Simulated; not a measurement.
# SiPb2C13: random occupations of a lattice, part 2 of 3

This session takes SiPb2C13 and sets out to place the elements on a lattice in several ways and compare the relaxed cells.

DFT PBE, scalar-relativistic, plane waves, PAW.

### 3 Single point of the final cell

The relaxation was cut short, so this is its last accepted step.

Input file input.yaml:

```yaml
crystal:
  lattice:
    - [-6.438252, 6.634443, -2.80166]
    - [-3.548716, 0.087876, 3.497186]
    - [-0.16781, 3.664972, 3.417252]
  atoms:
    - { symbol: C, position: [0.804466686, 0.0858493066, 0.0762036976] }
    - { symbol: C, position: [0.4932280595, 0.0119499533, 0.9483696728] }
    - { symbol: C, position: [0.8222994993, 0.5753450086, 0.0680344763] }
    - { symbol: C, position: [0.4942401367, 0.5179912683, 0.9465899554] }
    - { symbol: C, position: [0.5357735478, 0.0026256047, 0.4309913445] }
    - { symbol: C, position: [0.4885048129, 0.5227343049, 0.4400341931] }
    - { symbol: C, position: [0.7011059475, 0.0269215443, 0.3637040227] }
    - { symbol: C, position: [0.4954755286, 0.8492870795, 0.2744073376] }
    - { symbol: C, position: [0.8333518299, 0.9076701566, 0.9036512755] }
    - { symbol: C, position: [0.4885276687, 0.3573918832, 0.2776322906] }
    - { symbol: C, position: [0.4899793694, 0.8464758964, 0.7896525712] }
    - { symbol: C, position: [0.860549681, 0.38242804, 0.922452927] }
    - { symbol: C, position: [0.5269729645, 0.3422968593, 0.7578986381] }
    - { symbol: Si, position: [0.746404929, 0.2390810804, 0.5374410877] }
    - { symbol: Pb, position: [0.1494824355, 0.8070062487, 0.7756909532] }
    - { symbol: Pb, position: [0.0634288133, 0.5050073396, 0.4948625065] }
basis:
  ecutwfc: 420
kpoints:
  mp_grid: { grid: [8, 8, 8] }
hamiltonian:
  xc: pbe
scf:
  occupations: { method: gaussian, width: 0.1 }
  n_extra_bands: 8
output:
  forces: true
  stress: true
  eigenvalues: true
  populations: true
  dos:
    method: { smearing: { sigma: 0.1, scheme: gaussian } }
    projected: true
    de: 0.02
  write_density: true
  write_potential: true
  elf: true
  volumetric_format: npy
```

Launch:

```
dft run input.yaml --threads 4 --pin off --max-ram 9216MiB --backend cpu --events-out ev --progress --plain --runs-dir out
```

Standard output:

```text
Warning: RAYON_NUM_THREADS=4 ignored (pool sized by the plan → 4); use --threads N
scf.n_extra_bands = 8 over 42 filled bands (N_el = 84.0): the run solves 50 bands
Engine: dft, x86_64-unknown-linux-gnu
Pseudopotentials: kind: paw
Pseudopotential: C, paw, valence charge 4, recommended cutoff 420 eV (normal), C.paw
Pseudopotential: Si, paw, valence charge 4, recommended cutoff 420 eV (normal), Si.paw
Pseudopotential: Pb, paw, valence charge 14, recommended cutoff 420 eV (normal), Pb.paw
Functional definition: PBE
  parameter kappa = 0.804
  parameter beta = 0.06672455060314922
  exchange = pbe_x(kappa = kappa, mu = beta*pi^2/3)
  correlation = pbe_c(beta = beta)
Crystal: 16 atoms, lattice volume = 193.545 Å³
Basis set: ecut = 420 eV, 3793 PW (Γ), exchange–correlation on 144×72×72 points (8 copies of the dense FFT grid, shifted against one another)
Bands: 50, of which v1, the nominal top of the filled ones, is band 42 counted from 1 (41 counted from 0)
Symmetry: 1 space group operations
Space group: P1 (ITA 1), of the structure as read, at distance tolerance 5.8e-5 Å
k-points: 260 of 512 (time reversal used)
Non-local potential: C, projectors of the file, l = 0: 2, l = 1: 2, l = 2: 1
Non-local potential: Si, projectors of the file, l = 0: 2, l = 1: 2, l = 2: 2
Non-local potential: Pb, projectors of the file, l = 0: 2, l = 1: 2, l = 2: 2, l = 3: 2
PAW form: soft (Blöchl's): semilocal exchange-correlation on the pseudo side does not see the compensation charge
PAW one-centre angular grid: C, 110 points (default); XC on 64 Gauss nodes
PAW one-centre angular grid: Si, 110 points (default); XC on 64 Gauss nodes
PAW one-centre angular grid: Pb, 590 points (default); XC on 64 Gauss nodes
Initial density: superposition of atomic densities (neutral atoms: chi_scale 0, normalization atom), corrected by the library's trained network
Initial wavefunctions: pseudopotential atomic-orbital guess
Functional: x = pbe(κ = 0.804, μ = 0.2195149727645171), c = pbe(β = 0.06672455060314922)
SCF iter   1: F=—  HF=-27702.391251 eV  |F-HF|=—  |Δ(HF+E_count)|=         —  Δρ=8.04e-3  dr2=4.58e-1  ethr=1.77e-3  ⟨swp⟩=11.8  Hψ=73653  notcnv=0
preconditioner: auto → LDOS  [metal: Δε(μ)=0.002 eV  Ē_g=12.657 eV  σ=0.100 eV  W_gap=0.01  n_scr=38 (ndim 8)  ℏωp=24.5 eV  f_vac=0.038  D(μ)=3.33/eV (n_scr^D=20)  β→1.0]
SCF iter   2: F=—  HF=-27702.345115 eV  |F-HF|=—  |Δ(HF+E_count)|=   4.61e-2  Δρ=3.99e-3  dr2=4.70e-2  ethr=5.45e-4  ⟨swp⟩=2.7  Hψ=22055  notcnv=0  defer=525
SCF iter   3: F=—  HF=-27702.336739 eV  |F-HF|=—  |Δ(HF+E_count)|=   8.38e-3  Δρ=1.84e-3  dr2=1.05e-2  ethr=5.60e-5  ⟨swp⟩=2.0  Hψ=23424  notcnv=0  defer=525
SCF iter   4: F=—  HF=-27702.334707 eV  |F-HF|=—  |Δ(HF+E_count)|=   2.03e-3  Δρ=4.10e-4  dr2=7.76e-4  ethr=1.26e-5  ⟨swp⟩=2.0  Hψ=22614  notcnv=0  defer=525
SCF iter   5: F=—  HF=-27702.334635 eV  |F-HF|=—  |Δ(HF+E_count)|=   7.22e-5  Δρ=1.52e-4  dr2=6.60e-5  ethr=9.24e-7  ⟨swp⟩=2.0  Hψ=19013  notcnv=0  defer=525
SCF iter   6: F=—  HF=-27702.334632 eV  |F-HF|=—  |Δ(HF+E_count)|=   2.48e-6  Δρ=4.39e-5  dr2=5.16e-6  ethr=7.86e-8  ⟨swp⟩=2.0  Hψ=22409  notcnv=0  defer=525
SCF iter   7: F=—  HF=-27702.334633 eV  |F-HF|=—  |Δ(HF+E_count)|=   4.22e-7  Δρ=1.34e-5  dr2=4.15e-7  ethr=6.14e-9  ⟨swp⟩=2.1  Hψ=19923  notcnv=0  defer=525
SCF iter   8: F=-27702.334633 eV  HF=-27702.334633 eV  |F-HF|=1.52e-9  |Δ(HF+E_count)|=   7.33e-8  Δρ=4.36e-6  dr2=3.49e-8  ethr=1.19e-10  ⟨swp⟩=17.5  Hψ=117622  notcnv=0
SCF 1 converged in 8 iterations: F = -27702.334633 eV  dr2 = 3.49e-8
SCF converged after 8 iterations
Free energy (F): -27702.334633 eV
Harris-Foulkes:  -27702.334633 eV  (|F-HF|=1.52e-9)
Internal energy: -27702.317973 eV  (E = F + TS)
E sigma→0 (E₀):  -27702.326303 eV
Entropy (-TS):   -0.016660 eV (-1.041 meV/atom)
Fermi energy:    8.448350 eV
--- Per-component energies (eV) ---
  E_band       = -162.303804
  E_kinetic    = 1793.574757
  E_local      = -4452.036729  (includes V_loc(G=0)·N_el)
  E_nonlocal   = 1076.855366
  E_hartree    = 1632.191999
  E_xc         = -1118.310809
  E_vxc        = -1081.820285  (∫ρ·V_xc dr)
  E_paw        = -22616.440751  (= ΣΔE_a)
  E_vpaw       = -763.258504  (= ΣTr[D̂ρ^β])
  E_aug_tail   = 0.000198  (compensation charges beyond the density's cutoff)
  E_ewald      = -4018.152003
  E_smearing   = -0.016660  (= −TS)
  E_closure    = -0.000000  (closes the sum)
  Σ components = -27702.334633   (vs F -27702.334633, Δ=0.00e0)
--- Forces (eV/Å), atoms counted from 1 ---
  atom   1  C      0.09010533    -0.04821380     0.02036363
  atom   2  C     -0.00684842     0.03615125    -0.04268331
  atom   3  C      0.10135142    -0.13371626    -0.02505969
  atom   4  C      0.01208547     0.02231981     0.00544953
  atom   5  C      0.06067697    -0.04287579    -0.01935166
  atom   6  C      0.02253073    -0.03627293     0.01784701
  atom   7  C     -0.01283100     0.04012907    -0.04655344
  atom   8  C     -0.03811723     0.01017388     0.02037198
  atom   9  C      0.05242241     0.13653617     0.03891343
  atom  10  C     -0.03766733     0.03490729    -0.02948805
  atom  11  C     -0.03141552     0.00546501     0.03380673
  atom  12  C     -0.14053590    -0.00031271     0.09470297
  atom  13  C     -0.00898159    -0.00356701    -0.01815674
  atom  14  Si    -0.01435871    -0.01105957     0.00621932
  atom  15  Pb    -0.16718429    -0.03959164     0.04631861
  atom  16  Pb     0.11880663     0.02996721    -0.10265071
  max |Σ_I F_I| component: 4.96e-5 eV/Å
--- Stress (GPa, compression-positive) ---
        0.342009      -0.286985       0.308995
       -0.286985      -0.159289      -0.558424
        0.308994      -0.558425      -0.144265
  P = ⅓ Tr σ = 0.0128 GPa (0.128 kbar)
--- Band table (eV; the first three rows and the last of 260) ---
  k-point 0: bands = ["-11.4894", "-9.2017", "-8.8645", "-8.8486", "-8.7665", "-8.7564", "-8.7169", "-8.4575", "-8.4011", "-8.3527", "-8.3473", "-8.3343", "-6.8137", "-6.2591", "-6.0815", "-5.6001", "-4.9871", "-4.8562", "-4.6419", "-4.4698", "-3.0412", "-1.9296", "-0.7981", "0.5833", "1.4276", "1.5393", "1.9228", "2.0965", "2.3447", "2.7468", "2.8315", "3.6299", "4.6004", "4.6908", "5.2535", "5.4424", "5.5552", "5.7655", "6.3727", "7.0190", "7.2264", "7.8849", "8.1939", "9.2764", "9.7460", "10.0057", "10.2838", "11.4619", "11.7594", "12.1031"]
  k-point 1: bands = ["-11.3985", "-9.1889", "-8.8765", "-8.8528", "-8.7651", "-8.7396", "-8.7093", "-8.4638", "-8.4142", "-8.3718", "-8.3301", "-8.3079", "-7.2052", "-6.8023", "-6.3327", "-5.3567", "-4.6549", "-4.6270", "-4.4412", "-4.0021", "-2.9906", "-1.9461", "-0.6536", "0.6144", "1.2092", "1.4451", "1.7499", "1.9187", "2.4775", "2.7740", "2.8755", "3.5199", "4.4086", "4.5127", "4.8315", "5.3509", "5.5643", "5.7902", "6.4312", "7.1033", "7.2508", "7.7233", "8.4864", "9.1774", "9.8658", "10.1227", "10.3717", "11.3048", "11.7911", "12.2102"]
  k-point 2: bands = ["-11.1279", "-9.1688", "-8.8974", "-8.8583", "-8.7647", "-8.7197", "-8.6956", "-8.4781", "-8.4102", "-8.3911", "-8.3296", "-8.2791", "-8.1480", "-7.1012", "-6.7164", "-5.3008", "-4.7129", "-4.0899", "-3.7842", "-3.0774", "-2.5152", "-1.7911", "-0.3233", "0.4248", "0.6819", "0.9255", "1.5259", "1.9671", "2.3657", "2.6832", "2.9468", "3.4574", "3.9137", "4.0986", "4.2116", "5.1318", "5.6247", "5.7481", "6.5907", "6.9358", "7.2850", "7.6515", "8.8059", "9.2113", "10.0662", "10.2864", "10.5103", "11.0080", "11.8596", "12.6073"]
  k-point 259: bands = ["-10.2649", "-9.8716", "-8.9425", "-8.9300", "-8.8372", "-8.7216", "-8.7190", "-8.5774", "-8.4305", "-8.3729", "-8.3639", "-8.2425", "-8.1598", "-7.3476", "-7.1670", "-6.9139", "-4.1609", "-2.8193", "-2.4144", "-1.1337", "-0.7913", "-0.6815", "-0.4824", "-0.1909", "-0.0065", "0.2979", "0.7984", "0.8565", "1.2491", "1.8343", "2.5814", "3.1304", "3.4781", "3.5509", "4.0738", "4.4998", "4.9388", "5.5684", "6.3604", "6.8231", "7.1818", "8.4830", "8.5871", "10.0212", "10.3616", "10.6551", "11.2295", "11.6421", "11.8329", "12.6719"]
--- Löwdin populations: 16 sites ---
  site symbol       q [e]
     0      C      3.9704
     1      C      3.9861
     2      C      4.1423
     3      C      3.9756
     4      C      3.9565
     5      C      3.9919
     6      C      4.2805
     7      C      3.9945
     8      C      4.2888
     9      C      3.9807
    10      C      3.9848
    11      C      4.2219
    12      C      4.1404
    13     Si      3.0752
    14     Pb     13.7462
    15     Pb     13.7487
  spilling = 0.006135 (of n_electrons = 84.000000)
```

It took 49 s on 4 threads of Intel Xeon 6975P-C (Granite Rapids), shared host; peak memory 1.8 GiB.

Per atom:

```tsv
atom	Löwdin electrons
C1	3.97
C2	3.99
C3	4.14
C4	3.98
C5	3.96
C6	3.99
C7	4.28
C8	3.99
C9	4.29
C10	3.98
C11	3.98
C12	4.22
C13	4.14
Si14	3.08
Pb15	13.75
Pb16	13.75
```

The Löwdin counts miss 0.52 of the 84 electrons, which the atomic orbitals do not span, so they are no charges.

From dos.tsv and pdos.tsv, broadened by 0.1 eV: states an atom by window (eV from the Fermi level), up to where the solved bands end:

```tsv
from	to	total	C 2p	Pb 6p	Si 3p	C 2s	Pb 6s
-8	-7	0.305	0.224	0.010	0.006	0.021	0.034
-7	-6	0.345	0.275	0.008	0.012	0.020	0.025
-6	-5	0.331	0.275	0.007	0.015	0.014	0.014
-5	-4	0.293	0.243	0.009	0.018	0.013	0.007
-4	-3	0.212	0.171	0.015	0.012	0.007	0.003
-3	-2	0.289	0.200	0.048	0.018	0.010	0.004
-2	-1	0.268	0.154	0.085	0.013	0.007	0.002
-1	0	0.131	0.071	0.048	0.003	0.003	0.003
0	1	0.164	0.081	0.056	0.006	0.006	0.008
1	2	0.265	0.141	0.067	0.017	0.012	0.008
2	3	0.265	0.137	0.073	0.017	0.010	0.008
```

The projections are the largest ones alone and need not add up to the total; deeper states lie under the table's range.

Density in a lattice plane of the grid's cell (edges 9.66 and 5.01 Å, at 0.505 of the third edge), which holds C and Pb.

Values in e/Å³, 6 rows by 12 columns:
```
0.14 0.14 0.22 0.12 0.04 0.28 1.48 0.45 0.05 0.15 1.02 0.67
1.10 0.91 0.19 0.07 0.05 0.29 0.89 0.38 0.09 0.06 0.18 0.40
3.16 8.62 0.66 0.06 0.07 0.75 1.83 0.40 0.16 0.15 0.07 0.16
0.37 1.79 0.55 0.06 0.06 0.56 1.67 0.40 0.13 0.38 0.24 0.07
0.06 0.16 0.15 0.05 0.06 0.51 1.04 0.21 0.07 0.66 1.35 0.20
0.06 0.12 0.21 0.08 0.06 0.66 1.92 0.36 0.05 0.38 2.08 0.50
```
Columns run along the first of these edges and rows up along the second, over one cell in 12 and 6 even steps from the bottom left corner. Atoms in the plane (fractional): C at (0.49, 0.95), C at (0.49, 0.44), Pb at (0.06, 0.49).

ELF in the same plane.

Values, 6 rows by 12 columns:
```
0.15 0.29 0.45 0.40 0.04 0.44 0.80 0.56 0.03 0.43 0.68 0.68
0.33 0.38 0.40 0.25 0.07 0.49 0.63 0.45 0.18 0.11 0.59 0.58
0.22 0.01 0.40 0.14 0.18 0.66 0.39 0.43 0.35 0.51 0.15 0.25
0.38 0.34 0.44 0.15 0.16 0.74 0.78 0.53 0.15 0.84 0.68 0.09
0.11 0.38 0.35 0.09 0.15 0.68 0.63 0.32 0.06 0.74 0.62 0.47
0.06 0.30 0.42 0.29 0.10 0.65 0.29 0.59 0.02 0.65 0.89 0.66
```
Columns run along the first of these edges and rows up along the second, over one cell in 12 and 6 even steps from the bottom left corner. Atoms in the plane (fractional): C at (0.49, 0.95), C at (0.49, 0.44), Pb at (0.06, 0.49).

Both are smooth fields of the valence electrons: close to the nuclei they are not physical.

Outside the cores ELF peaks at 0.96 on the C–Si line, 0.9 Å from C; 0.95 on the C–C line, 0.7 Å from C; 0.91 on the Si–C line, 1.0 Å from Si.

In this step's main run the largest force is 0.18 eV/Å and the pressure 0.0 GPa.

Neighbours within 1.2 times the sum of the covalent radii:

```tsv
atom → neighbour	mean count	mean length (Å)	spread (Å)
C → C	2.77	1.45	0.05
C → Si	0.31	2.01	0.09
C → Pb	0.08	2.32	0.00
Si → C	4.00	2.01	0.09
Pb → C	0.50	2.32	0.00
Pb → Pb	3.00	2.98	0.04
```

Coordination numbers: C 3-fold × 11, 4-fold × 2; Si 4-fold × 1; Pb 3-fold × 1, 4-fold × 1.

Angles between such bonds (mean ± spread): 116 ± 9° at C, 108 ± 16° at Si, 110 ± 16° at Pb.

- formation energy from the elements (eV/atom): 0.536
- volume (Å³/atom): 12.10
- gap on the mesh (eV): 0.00
- mean shift from the ideal sites (Å): 1.14

### 4 Next cell: elements placed on the diamond lattice with like neighbours

The sites of an ideal diamond lattice, at a guessed lattice constant, take 1 Si, 13 C, 2 Pb (sublattices apart by semicolons), with a shake of 0.02 Å. Warren-Cowley parameters of the first shell (negative: unlike neighbours preferred): C-Pb +0.08, C-Si -0.23, Pb-Si +1.00. In a cell this small the draw can fall short of the order aimed at.

The cell holds 13 C, 1 Si, 2 Pb: a = 5.906 Å, b = 5.906 Å, c = 5.906 Å, α = 60.00°, β = 60.00°, γ = 60.00°.

(Part 2 of 3 ends here.)
